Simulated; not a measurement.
# ReP3: from a guess to a relaxed structure

Where does this trial cell of ReP3 go when cell and atoms are let free?

Method: DFT PBE, scalar-relativistic, plane waves, PAW.

## (1) The system as given

The structure is hexagonal, space group P6/mmm (No. 191). The conventional cell has a = 6.009 Å, b = 6.009 Å, c = 5.137 Å, α = 90.00°, β = 90.00°, γ = 120.00°. Around Re (site symmetry 6/mmm) lie 6 P at 2.07 Å. Re (site symmetry 6/mmm) has 2 Re at 2.57 Å as nearest neighbours. P (site symmetry m2m) has 3 P at 1.86 to 2.07 Å and 1 Re at 2.07 Å as nearest neighbours.

As a file:

```xyz
8
Lattice="6.0088 0.0000 0.0000 -3.0044 5.2038 0.0000 0.0000 0.0000 5.1373" Properties=species:S:1:pos:R:3 pbc="T T T"
Re    0.0000    0.0000    2.5687
Re    0.0000    0.0000    0.0000
P     2.0739    0.0000    2.5687
P    -1.0370    1.7961    2.5687
P     1.9675    3.4078    2.5687
P     3.9349    0.0000    2.5687
P    -1.9675    3.4078    2.5687
P     1.0370    1.7961    2.5687
```

The cell is invented: random cell by space group and Wyckoff sites (P6/mmm, No. 191). The dimensions are guesses.

## (2) A first look at the guess

input.yaml

```yaml
crystal:
  lattice:
    - [6.00883981, 0.0, 0.0]
    - [-3.0044199, 5.20380792, 0.0]
    - [0.0, 0.0, 5.13730667]
  atoms:
    - { symbol: Re, position: [0.0, 0.0, 0.5] }
    - { symbol: Re, position: [0.0, 0.0, 0.0] }
    - { symbol: P, position: [0.34514271, 0.0, 0.5] }
    - { symbol: P, position: [0.0, 0.34514271, 0.5] }
    - { symbol: P, position: [0.65485729, 0.65485729, 0.5] }
    - { symbol: P, position: [0.65485729, 0.0, 0.5] }
    - { symbol: P, position: [0.0, 0.65485729, 0.5] }
    - { symbol: P, position: [0.34514271, 0.34514271, 0.5] }
basis:
  ecutwfc: 420
kpoints:
  mp_grid: { grid: [3, 3, 4] }
hamiltonian:
  xc: pbe
scf:
  occupations: { method: gaussian, width: 0.1 }
  lower_state_search: "off"
output:
  forces: true
  stress: true
  eigenvalues: true
```

The run is started by

```console
$ dft run input.yaml --threads 1 --pin off --max-ram 2560MiB --backend cpu --events-out ev --progress --plain --runs-dir out
```

Output, cut to the lines that bear on the results:

```text
[...]
SCF converged after 9 iterations
Free energy (F): -26247.026253 eV
[...]
E sigma→0 (E₀):  -26247.003629 eV
Entropy (-TS):   -0.045249 eV (-5.656 meV/atom)
Fermi energy:    9.156440 eV
[...]
--- Forces (eV/Å), atoms counted from 1 ---
  atom   1  Re    -0.00000000     0.00000000     0.00000000
  atom   2  Re    -0.00000000     0.00000000     0.00000000
  atom   3  P      3.92541622    -0.00000000     0.00000000
  atom   4  P     -1.96270811     3.39951017     0.00000000
  atom   5  P     -1.96270811    -3.39951016     0.00000000
  atom   6  P     -3.92541622     0.00000000     0.00000000
  atom   7  P      1.96270811    -3.39951017     0.00000000
  atom   8  P      1.96270811     3.39951016     0.00000000
[...]
--- Stress (GPa, compression-positive) ---
       83.238903      -0.000000       0.000000
       -0.000000      83.238903       0.000000
        0.000000       0.000000      -5.799151
  P = ⅓ Tr σ = 53.5596 GPa (535.596 kbar)
--- Band table (eV; the first three rows and the last of 9) ---
[...]
```

Run time: 4.6 s. Hardware: 1 thread of Arm Neoverse V1, shared host; peak memory 0.39 GiB.

From the probe: pressure 53.6 GPa, largest force 3.93 eV/Å, gap on this mesh none (metal). A guess like this is first relaxed loosely on the coarse mesh.

## (3) Coarse relaxation

input.yaml: that of step 2 with these lines changed.

```diff
@@ -27 +27,6 @@
   eigenvalues: true
+relax:
+  adjacent_minimum: "off"
+  f_tol: 0.04
+  max_steps: 70
+  cell: { stress_tol: 0.4 }
```

The run is started by

```console
$ dft run input.yaml --threads 1 --pin off --max-ram 2560MiB --backend cpu --events-out ev --progress --plain --runs-dir out
```

Output:

```text
Warning: RAYON_NUM_THREADS=1 ignored (pool sized by the plan → 1); use --threads N
Engine: dft, aarch64-unknown-linux-gnu
Pseudopotentials: kind: paw
Pseudopotential: Re, paw, valence charge 15, recommended cutoff 420 eV (normal), Re.paw
Pseudopotential: P, paw, valence charge 5, recommended cutoff 420 eV (normal), P.paw
Functional definition: PBE
  parameter kappa = 0.804
  parameter beta = 0.06672455060314922
  exchange = pbe_x(kappa = kappa, mu = beta*pi^2/3)
  correlation = pbe_c(beta = beta)
Crystal: 8 atoms, lattice volume = 160.638 Å³
Basis set: ecut = 420 eV, 3119 PW (Γ), exchange–correlation on 90×90×72 points (8 copies of the dense FFT grid, shifted against one another)
Bands: 38, of which v1, the nominal top of the filled ones, is band 30 counted from 1 (29 counted from 0)
Symmetry: 24 space group operations
Space group: P6/mmm (ITA 191), of the structure as read, at distance tolerance 5.4e-5 Å
k-points: 9 of 36
Non-local potential: Re, projectors of the file, l = 0: 3, l = 1: 2, l = 2: 2, l = 3: 1
Non-local potential: P, projectors of the file, l = 0: 2, l = 1: 2, l = 2: 2
PAW form: soft (Blöchl's): semilocal exchange-correlation on the pseudo side does not see the compensation charge
PAW one-centre angular grid: Re, 590 points (default); XC on 64 Gauss nodes
PAW one-centre angular grid: P, 110 points (default); XC on 64 Gauss nodes
Initial density: superposition of atomic densities (neutral atoms: chi_scale 0, normalization atom), corrected by the library's trained network
Initial wavefunctions: pseudopotential atomic-orbital guess
Functional: x = pbe(κ = 0.804, μ = 0.2195149727645171), c = pbe(β = 0.06672455060314922)
SCF iter   1: F=—  HF=-26247.303666 eV  |F-HF|=—  |Δ(HF+E_count)|=         —  Δρ=2.65e-2  dr2=2.72e0  ethr=1.77e-3  ⟨swp⟩=10.3  Hψ=2033  notcnv=0
preconditioner: auto → LDOS  [metal: Δε(μ)=0.052 eV  Ē_g=8.141 eV  σ=0.100 eV  W_gap=0.29  n_scr=26 (ndim 8)  ℏωp=19.4 eV  f_vac=0.132  D(μ)=11.40/eV (n_scr^D=130)  β→1.0]
SCF iter   2: F=—  HF=-26247.229314 eV  |F-HF|=—  |Δ(HF+E_count)|=   7.44e-2  Δρ=2.45e-2  dr2=7.04e-1  ethr=1.77e-3  ⟨swp⟩=3.0  Hψ=739  notcnv=0  defer=20
SCF iter   3: F=—  HF=-26247.033943 eV  |F-HF|=—  |Δ(HF+E_count)|=   1.95e-1  Δρ=4.55e-3  dr2=4.41e-2  ethr=1.17e-3  ⟨swp⟩=2.9  Hψ=723  notcnv=0  defer=15
SCF iter   4: F=—  HF=-26247.026001 eV  |F-HF|=—  |Δ(HF+E_count)|=   7.94e-3  Δρ=9.70e-4  dr2=2.13e-3  ethr=7.34e-5  ⟨swp⟩=2.9  Hψ=531  notcnv=0  defer=14
SCF iter   5: F=—  HF=-26247.026148 eV  |F-HF|=—  |Δ(HF+E_count)|=   1.47e-4  Δρ=3.59e-4  dr2=4.30e-4  ethr=3.55e-6  ⟨swp⟩=2.2  Hψ=481  notcnv=0  defer=14
SCF iter   6: F=—  HF=-26247.026118 eV  |F-HF|=—  |Δ(HF+E_count)|=   3.01e-5  Δρ=1.30e-4  dr2=3.64e-5  ethr=7.17e-7  ⟨swp⟩=2.2  Hψ=490  notcnv=0  defer=14
SCF iter   7: F=—  HF=-26247.026253 eV  |F-HF|=—  |Δ(HF+E_count)|=   1.35e-4  Δρ=3.08e-5  dr2=2.27e-6  ethr=6.07e-8  ⟨swp⟩=2.8  Hψ=614  notcnv=0  defer=14
SCF iter   8: F=—  HF=-26247.026253 eV  |F-HF|=—  |Δ(HF+E_count)|=   2.21e-7  Δρ=1.13e-5  dr2=2.52e-7  ethr=3.79e-9  ⟨swp⟩=2.1  Hψ=520  notcnv=0  defer=14
SCF iter   9: F=-26247.026253 eV  HF=-26247.026253 eV  |F-HF|=1.68e-8  |Δ(HF+E_count)|=   2.85e-8  Δρ=3.35e-6  dr2=2.66e-8  ethr=1.67e-10  ⟨swp⟩=13.3  Hψ=1744  notcnv=0
SCF 1 converged in 9 iterations: F = -26247.026253 eV  dr2 = 2.66e-8
relax step   1: F+E_penalty+E_count = -26247.02625346 eV  Δ(F+E_penalty+E_count) = +0.000e0 eV  max|allowed force component| = 3.925e0 eV/Å  Δτ_max = 0.0000 Å  P = +53.560 GPa  Ω = 160.638 Å³  (9 SCF iters, dr2 threshold 1.00e-7 eV, accepted)
Crystal: 8 atoms, lattice volume = 176.050 Å³
Basis set: ecut = 420 eV, 3449 PW (Γ), exchange–correlation on 90×90×72 points (8 copies of the dense FFT grid, shifted against one another)
Initial density: handed on by an earlier stage of this run
Initial wavefunctions: those handed on with the density
iter 1 solved again at ethr=2.10e-3 eV; its pass at ethr=3.10e-3 eV (dr2=1.26e0 eV) is discarded
SCF iter   1: F=—  HF=-26254.048762 eV  |F-HF|=—  |Δ(HF+E_count)|=         —  Δρ=1.63e-2  dr2=1.25e0  ethr=2.10e-3  ⟨swp⟩=1.1  Hψ=2154  notcnv=0
preconditioner: auto → LDOS  [metal: Δε(μ)=0.075 eV  Ē_g=7.521 eV  σ=0.100 eV  W_gap=0.37  n_scr=26 (ndim 8)  ℏωp=18.6 eV  f_vac=0.148  D(μ)=6.16/eV (n_scr^D=46)  β→1.0]
SCF iter   2: F=—  HF=-26253.882222 eV  |F-HF|=—  |Δ(HF+E_count)|=   1.67e-1  Δρ=1.04e-2  dr2=4.83e-1  ethr=2.09e-3  ⟨swp⟩=3.7  Hψ=689  notcnv=0  defer=3
SCF iter   3: F=—  HF=-26253.823130 eV  |F-HF|=—  |Δ(HF+E_count)|=   5.91e-2  Δρ=2.07e-3  dr2=1.23e-2  ethr=8.05e-4  ⟨swp⟩=3.0  Hψ=571  notcnv=0  defer=15
SCF iter   4: F=—  HF=-26253.821611 eV  |F-HF|=—  |Δ(HF+E_count)|=   1.52e-3  Δρ=6.76e-4  dr2=2.15e-3  ethr=2.04e-5  ⟨swp⟩=2.9  Hψ=537  notcnv=0  defer=15
SCF iter   5: F=—  HF=-26253.821573 eV  |F-HF|=—  |Δ(HF+E_count)|=   3.76e-5  Δρ=2.66e-4  dr2=2.32e-4  ethr=3.58e-6  ⟨swp⟩=1.9  Hψ=356  notcnv=0  defer=15
SCF iter   6: F=—  HF=-26253.821718 eV  |F-HF|=—  |Δ(HF+E_count)|=   1.45e-4  Δρ=1.01e-4  dr2=4.07e-5  ethr=3.87e-7  ⟨swp⟩=2.2  Hψ=486  notcnv=0  defer=15
SCF iter   7: F=—  HF=-26253.821722 eV  |F-HF|=—  |Δ(HF+E_count)|=   3.89e-6  Δρ=3.57e-5  dr2=5.42e-6  ethr=6.78e-8  ⟨swp⟩=1.9  Hψ=404  notcnv=0  defer=15
SCF iter   8: F=-26253.821723 eV  HF=-26253.821723 eV  |F-HF|=1.12e-7  |Δ(HF+E_count)|=   5.39e-7  Δρ=7.19e-6  dr2=1.52e-7  ethr=1.33e-9  ⟨swp⟩=14.0  Hψ=1698  notcnv=0
SCF 2 converged in 8 iterations: F = -26253.821723 eV  dr2 = 1.52e-7
relax step   2: F+E_penalty+E_count = -26253.82172266 eV  Δ(F+E_penalty+E_count) = -6.795e0 eV  max|allowed force component| = 6.437e-1 eV/Å  Δτ_max = 0.0227 Å  P = +27.883 GPa  Ω = 176.050 Å³  energy of the carried Pulay correction = -4.993e-3 eV  (8 SCF iters, dr2 threshold 8.00e-7 eV, accepted)
Crystal: 8 atoms, lattice volume = 188.538 Å³
Basis set: ecut = 420 eV, 3689 PW (Γ), exchange–correlation on 90×90×72 points (8 copies of the dense FFT grid, shifted against one another)
iter 1 solved again at ethr=5.52e-4 eV; its pass at ethr=3.10e-3 eV (dr2=3.31e-1 eV) is discarded
SCF iter   1: F=—  HF=-26257.352312 eV  |F-HF|=—  |Δ(HF+E_count)|=         —  Δρ=1.05e-2  dr2=3.32e-1  ethr=5.52e-4  ⟨swp⟩=1.4  Hψ=2173  notcnv=0
preconditioner: auto → LDOS  [insulator: Δε(μ)=0.144 eV  Ē_g=7.029 eV  σ=0.100 eV  W_gap=0.60  n_scr=32 (ndim 8)  ℏωp=17.9 eV  f_vac=0.146  D(μ)=8.48/eV (n_scr^D=70)  ε∞_Penn≈7.5  β→1.0]
SCF iter   2: F=—  HF=-26257.275515 eV  |F-HF|=—  |Δ(HF+E_count)|=   7.68e-2  Δρ=5.10e-3  dr2=1.18e-1  ethr=5.52e-4  ⟨swp⟩=3.0  Hψ=654  notcnv=0
SCF iter   3: F=—  HF=-26257.263567 eV  |F-HF|=—  |Δ(HF+E_count)|=   1.19e-2  Δρ=1.55e-3  dr2=6.23e-3  ethr=1.97e-4  ⟨swp⟩=2.2  Hψ=529  notcnv=0  defer=1
SCF iter   4: F=—  HF=-26257.263127 eV  |F-HF|=—  |Δ(HF+E_count)|=   4.40e-4  Δρ=8.39e-4  dr2=3.54e-3  ethr=1.04e-5  ⟨swp⟩=2.8  Hψ=568  notcnv=0  defer=1
SCF iter   5: F=—  HF=-26257.263021 eV  |F-HF|=—  |Δ(HF+E_count)|=   1.06e-4  Δρ=3.95e-4  dr2=7.04e-4  ethr=5.89e-6  ⟨swp⟩=1.1  Hψ=328  notcnv=0  defer=1
SCF iter   6: F=—  HF=-26257.263087 eV  |F-HF|=—  |Δ(HF+E_count)|=   6.54e-5  Δρ=1.29e-4  dr2=7.76e-5  ethr=1.17e-6  ⟨swp⟩=2.0  Hψ=419  notcnv=0  defer=1
SCF iter   7: F=—  HF=-26257.263088 eV  |F-HF|=—  |Δ(HF+E_count)|=   1.19e-6  Δρ=2.97e-5  dr2=4.32e-6  ethr=1.29e-7  ⟨swp⟩=2.2  Hψ=438  notcnv=0  defer=1
SCF iter   8: F=-26257.263088 eV  HF=-26257.263088 eV  |F-HF|=8.92e-9  |Δ(HF+E_count)|=   3.41e-7  Δρ=3.69e-6  dr2=3.39e-8  ethr=1.33e-9  ⟨swp⟩=12.8  Hψ=1674  notcnv=0
the search or the solves at the SCF's close seem to have found levels that the self-consistency loop had missed (the run counts 1). By its estimate they hold under 1e-12 electrons; where the run keeps them, the occupations were computed again with them
SCF 3 converged in 8 iterations: F = -26257.263088 eV  dr2 = 3.39e-8
relax step   3: F+E_penalty+E_count = -26257.26308823 eV  Δ(F+E_penalty+E_count) = -3.441e0 eV  max|allowed force component| = 1.851e-2 eV/Å  Δτ_max = 0.0007 Å  P = +12.793 GPa  Ω = 188.538 Å³  energy of the carried Pulay correction = -8.717e-3 eV  (8 SCF iters, dr2 threshold 8.00e-7 eV, accepted)
[... 13 lines left out ...]
relax step   4: F+E_penalty+E_count = -26258.67529496 eV  Δ(F+E_penalty+E_count) = -1.412e0 eV  max|allowed force component| = 2.712e-1 eV/Å  Δτ_max = 0.0059 Å  P = +6.386 GPa  Ω = 194.375 Å³  energy of the carried Pulay correction = -1.037e-2 eV  (8 SCF iters, dr2 threshold 8.00e-7 eV, accepted)
[... 14 lines left out ...]
relax step   5: F+E_penalty+E_count = -26258.99947972 eV  Δ(F+E_penalty+E_count) = -3.242e-1 eV  max|allowed force component| = 2.489e-1 eV/Å  Δτ_max = 0.0222 Å  P = -2.255 GPa  Ω = 215.813 Å³  energy of the carried Pulay correction = -1.600e-2 eV  (8 SCF iters, dr2 threshold 8.00e-7 eV, accepted)
[... 12 lines left out ...]
relax step   6: F+E_penalty+E_count = -26259.04981011 eV  Δ(F+E_penalty+E_count) = -5.033e-2 eV  max|allowed force component| = 3.978e-2 eV/Å  Δτ_max = 0.0062 Å  P = +0.115 GPa  Ω = 209.693 Å³  energy of the carried Pulay correction = -1.446e-2 eV  (7 SCF iters, dr2 threshold 8.00e-7 eV, accepted)
[... 12 lines left out ...]
relax step   7: F+E_penalty+E_count = -26259.23815750 eV  Δ(F+E_penalty+E_count) = -1.883e-1 eV  max|allowed force component| = 6.466e-2 eV/Å  Δτ_max = 0.0000 Å  P = +1.257 GPa  Ω = 209.693 Å³  stress off target by 1.98e0 GPa  SCF on the basis re-selected at this cell (its energy is not comparable with the rows above)  (7 SCF iters)
[... 12 lines left out ...]
relax step   8: F+E_penalty+E_count = -26259.27167785 eV  Δ(F+E_penalty+E_count) = -3.352e-2 eV  max|allowed force component| = 6.806e-2 eV/Å  Δτ_max = 0.0116 Å  P = +0.159 GPa  Ω = 213.449 Å³  energy of the carried Pulay correction = -8.147e-4 eV  (6 SCF iters, dr2 threshold 8.00e-7 eV, accepted)
[... 11 lines left out ...]
relax step   9: F+E_penalty+E_count = -26259.27509758 eV  Δ(F+E_penalty+E_count) = -3.420e-3 eV  max|allowed force component| = 3.327e-2 eV/Å  Δτ_max = 0.0092 Å  P = -0.053 GPa  Ω = 214.944 Å³  energy of the carried Pulay correction = -1.185e-3 eV  (6 SCF iters, dr2 threshold 2.89e-7 eV, accepted)
Basis set: ecut = 420 eV, 4167 PW (Γ), exchange–correlation on 100×100×64 points (8 copies of the dense FFT grid, shifted against one another)
iter 1 solved again at ethr=5.90e-7 eV; its pass at ethr=3.10e-3 eV (dr2=3.54e-4 eV) is discarded
SCF iter   1: F=—  HF=-26259.276133 eV  |F-HF|=—  |Δ(HF+E_count)|=         —  Δρ=4.42e-5  dr2=6.71e-7  ethr=5.90e-7  ⟨swp⟩=4.3  Hψ=2744  notcnv=0
eigensolver tolerance schedule: the retry pair's looser diagonalisation over-reported the residual by 526.56 of it (diagonalisation noise at 0.11 of the residual, at the tolerance the schedule requests for it); recorded, not acted on — ethr = c·dr2/N_el stays at c = 1.0e-1
preconditioner: auto → LDOS  [metal: Δε(μ)=0.061 eV  Ē_g=6.241 eV  σ=0.100 eV  W_gap=0.33  n_scr=44 (ndim 8)  ℏωp=16.8 eV  f_vac=0.140  D(μ)=9.29/eV (n_scr^D=70)  β→1.0]
SCF iter   2: F=—  HF=-26259.276205 eV  |F-HF|=—  |Δ(HF+E_count)|=   7.24e-5  Δρ=8.71e-6  dr2=7.83e-8  ethr=1.12e-9  ⟨swp⟩=3.0  Hψ=754  notcnv=0
SCF iter   3: F=—  HF=-26259.276205 eV  |F-HF|=—  |Δ(HF+E_count)|=   2.20e-8  Δρ=4.07e-6  dr2=8.36e-8  ethr=1.30e-10  ⟨swp⟩=2.3  Hψ=625  notcnv=0
SCF iter   4: F=—  HF=-26259.276205 eV  |F-HF|=—  |Δ(HF+E_count)|=   2.82e-9  Δρ=2.15e-6  dr2=1.62e-8  ethr=1.30e-10  ⟨swp⟩=1.0  Hψ=342  notcnv=0
SCF iter   5: F=-26259.276205 eV  HF=-26259.276205 eV  |F-HF|=1.42e-9  |Δ(HF+E_count)|=   1.87e-9  Δρ=6.63e-7  dr2=1.83e-9  ethr=8.53e-12  ⟨swp⟩=9.1  Hψ=1442  notcnv=0
SCF 10 converged in 5 iterations: F = -26259.276205 eV  dr2 = 1.83e-9
relax step  10: F+E_penalty+E_count = -26259.27620529 eV  Δ(F+E_penalty+E_count) = -1.108e-3 eV  max|allowed force component| = 3.326e-2 eV/Å  Δτ_max = 0.0000 Å  P = -0.058 GPa  Ω = 214.944 Å³  stress off target by 6.46e-2 GPa  SCF on the basis re-selected at this cell (its energy is not comparable with the rows above)  (5 SCF iters)
basis re-selected at this cell: Δ(F+E_penalty+E_count) = -1.108e-3 eV, ΔP = -0.005 GPa vs the last step (what re-selecting the basis moved, of the pressure what is left beyond the Pulay correction that the steps carried, after the strain that the cell walked since its last selection, with what the two solves' SCF thresholds leave and, on support functions, any second-order correction that the steps lacked; it is no measure of the basis error at this ecutwfc). The dense FFT grid was sized anew with the basis: this SCF ran on 50×50×32 points, the steps before it on 48×48×36, so part of this shift can come from that change (see relax.cell in the input reference). This SCF's stress stands 6.46e-2 GPa from its target on what of the cell is left free (relax.cell.stress_tol is 4.00e-1 GPa) and its largest allowed force component is 3.33e-2 eV/Å (relax.f_tol is 4.00e-2 eV/Å): within both
SCF converged after 5 iterations
Free energy (F): -26259.276205 eV
Harris-Foulkes:  -26259.276205 eV  (|F-HF|=1.42e-9)
Internal energy: -26259.229741 eV  (E = F + TS)
E sigma→0 (E₀):  -26259.252973 eV
Entropy (-TS):   -0.046465 eV (-5.808 meV/atom)
Fermi energy:    5.326093 eV
--- Per-component energies (eV) ---
  E_band       = -707.708389
  E_kinetic    = 1491.143836
  E_local      = -6262.726572  (includes V_loc(G=0)·N_el)
  E_nonlocal   = 307.650837
  E_hartree    = 2523.465799
  E_xc         = -1164.207726
  E_vxc        = -956.208137  (∫ρ·V_xc dr)
  E_paw        = -20736.076803  (= ΣΔE_a)
  E_vpaw       = -334.501649  (= ΣTr[D̂ρ^β])
  E_aug_tail   = -0.000135  (compensation charges beyond the density's cutoff)
  E_ewald      = -2418.478976
  E_smearing   = -0.046465  (= −TS)
  E_closure    = -0.000000  (closes the sum)
  Σ components = -26259.276205   (vs F -26259.276205, Δ=0.00e0)
--- Forces (eV/Å), atoms counted from 1 ---
  atom   1  Re     0.00000000     0.00000000     0.00000000
  atom   2  Re     0.00000000    -0.00000000     0.00000000
  atom   3  P     -0.03326184     0.00000000     0.00000000
  atom   4  P      0.01663092    -0.02880559     0.00000000
  atom   5  P      0.01663092     0.02880559     0.00000000
  atom   6  P      0.03326184    -0.00000000     0.00000000
  atom   7  P     -0.01663092     0.02880559     0.00000000
  atom   8  P     -0.01663092    -0.02880559     0.00000000
  max |Σ_I F_I| component: 7.63e-17 eV/Å
--- Stress (GPa, compression-positive) ---
       -0.064559       0.000000       0.000000
        0.000000      -0.064559      -0.000000
        0.000000      -0.000000      -0.043724
  P = ⅓ Tr σ = -0.0576 GPa (-0.576 kbar)
--- Band table (eV; the first three rows and the last of 9) ---
  k-point 0: bands = ["-74.3272", "-74.0965", "-37.3165", "-36.3481", "-36.3481", "-36.0713", "-36.0713", "-35.1069", "-8.1356", "-5.6114", "-5.6114", "-5.2271", "-5.2271", "-1.8228", "-0.0424", "-0.0424", "0.0175", "0.0345", "0.3197", "0.8138", "0.8138", "2.0387", "4.3754", "4.3754", "4.7104", "4.9177", "4.9177", "5.3662", "5.3662", "6.1086", "6.1086", "6.2546", "6.2546", "7.2146", "7.2146", "8.1016", "8.7631", "8.7631"]
  k-point 1: bands = ["-74.2992", "-74.1253", "-37.0207", "-36.3111", "-36.3111", "-36.1099", "-36.1099", "-35.4624", "-8.0951", "-5.5874", "-5.5874", "-5.2171", "-5.2171", "-1.6966", "-0.0113", "-0.0113", "0.0464", "0.3445", "0.7949", "1.2302", "1.2302", "1.7449", "3.7498", "3.7498", "5.0339", "5.0339", "5.1429", "5.1429", "5.4293", "5.6162", "5.6162", "6.4392", "6.4392", "7.1117", "7.1117", "7.8489", "7.9130", "7.9163"]
  k-point 2: bands = ["-74.2552", "-74.1701", "-36.2769", "-36.2649", "-36.2441", "-36.2441", "-36.1786", "-36.1786", "-8.0549", "-5.5630", "-5.5630", "-5.2069", "-5.2069", "-1.6049", "0.0211", "0.0211", "0.0758", "0.3697", "0.6825", "1.8223", "1.8223", "3.3521", "3.3521", "4.2991", "4.2991", "4.3382", "4.6642", "5.0817", "5.0817", "5.6943", "5.6943", "5.8544", "6.5068", "6.5068", "6.7583", "6.7583", "7.5664", "7.5664"]
  k-point 8: bands = ["-74.2552", "-74.1701", "-36.2770", "-36.2650", "-36.2441", "-36.2441", "-36.1786", "-36.1786", "-7.2681", "-6.7784", "-6.7784", "-3.7998", "-3.7998", "-3.6760", "0.1343", "0.1343", "1.2121", "1.2375", "1.3394", "1.3394", "2.6459", "3.4376", "3.4376", "3.9598", "3.9598", "4.3520", "4.3636", "4.3636", "4.7050", "5.1362", "5.1362", "5.1746", "5.4613", "5.4613", "6.9681", "6.9743", "6.9743", "7.6383"]
--- Relaxed structure (8 steps of the walk, 8 accepted, 2 SCFs on fresh bases) ---
  F+E_penalty+E_count = -26259.27620529 eV   max|allowed force component| = 3.326e-2 eV/Å   (the final SCF, on the basis selected at the relaxed cell)
  cell:  # Å, volume = 214.9442 Å³
    - [7.2068912310691875, -3.462316125680628e-9, 0.0]
    - [-3.60344561253614, 6.241350890148381, 0.0]
    - [0.0, 0.0, 4.778582278192112]
  atoms:
    - { symbol: Re, position: [1.0028573966636552e-19, 1.5626088516737386e-20, 0.49999999999999994] }
    - { symbol: Re, position: [1.0028573966636557e-19, 1.5626088516737377e-20, 0.0] }
    - { symbol: P, position: [0.33985121573288696, 4.886691477797363e-19, 0.49999999999999994] }
    - { symbol: P, position: [0.0, 0.339851215732887, 0.49999999999999994] }
    - { symbol: P, position: [0.660148784267113, 0.6601487842671132, 0.49999999999999994] }
    - { symbol: P, position: [0.6601487842671131, -4.57417023466564e-19, 0.49999999999999994] }
    - { symbol: P, position: [0.0, 0.6601487842671132, 0.49999999999999994] }
    - { symbol: P, position: [0.339851215732887, 0.339851215732887, 0.49999999999999994] }
```

Wall time 50 s (1 thread of Arm Neoverse V1, shared host); peak memory 0.44 GiB.

The steps of the relaxation:

| step | energy from step 1 (eV/cell) | largest force component (eV/Å) | pressure (GPa) | volume (Å³) |
| --- | --- | --- | --- | --- |
| 1 | 0.0000 | 3.9254 | 53.56 | 160.64 |
| 2 | -6.7955 | 0.6437 | 27.88 | 176.05 |
| 3 | -10.2368 | 0.0185 | 12.79 | 188.54 |
| 4 | -11.6490 | 0.2712 | 6.39 | 194.38 |
| 5 | -11.9732 | 0.2489 | -2.26 | 215.81 |
| 6 | -12.0236 | 0.0398 | 0.11 | 209.69 |
| 7 | -12.2119 | 0.0647 | 1.26 | 209.69 |
| 8 | -12.2454 | 0.0681 | 0.16 | 213.45 |
| 9 | -12.2488 | 0.0333 | -0.05 | 214.94 |
| 10 | -12.2500 | 0.0333 | -0.06 | 214.94 |

Step 1 is the start. Steps 7, 10 each repeat the geometry before them on a plane-wave basis chosen anew, so the energy can jump there without any move.

|  | before | after | change |
| --- | --- | --- | --- |
| a (Å) | 6.009 | 7.207 | +19.9 % |
| b (Å) | 6.009 | 7.207 | +19.9 % |
| c (Å) | 5.137 | 4.779 | -7.0 % |
| volume (Å³/atom) | 20.08 | 26.87 | +33.8 % |
| shortest distance (Å) | 1.861 | 2.308 | +24.0 % |
| space group (0.01 Å) | P6/mmm | P6/mmm | same |

The run keeps the 24 symmetry operations of the start, so it could not have lowered the symmetry.

(Part 1 of 2 ends here.)
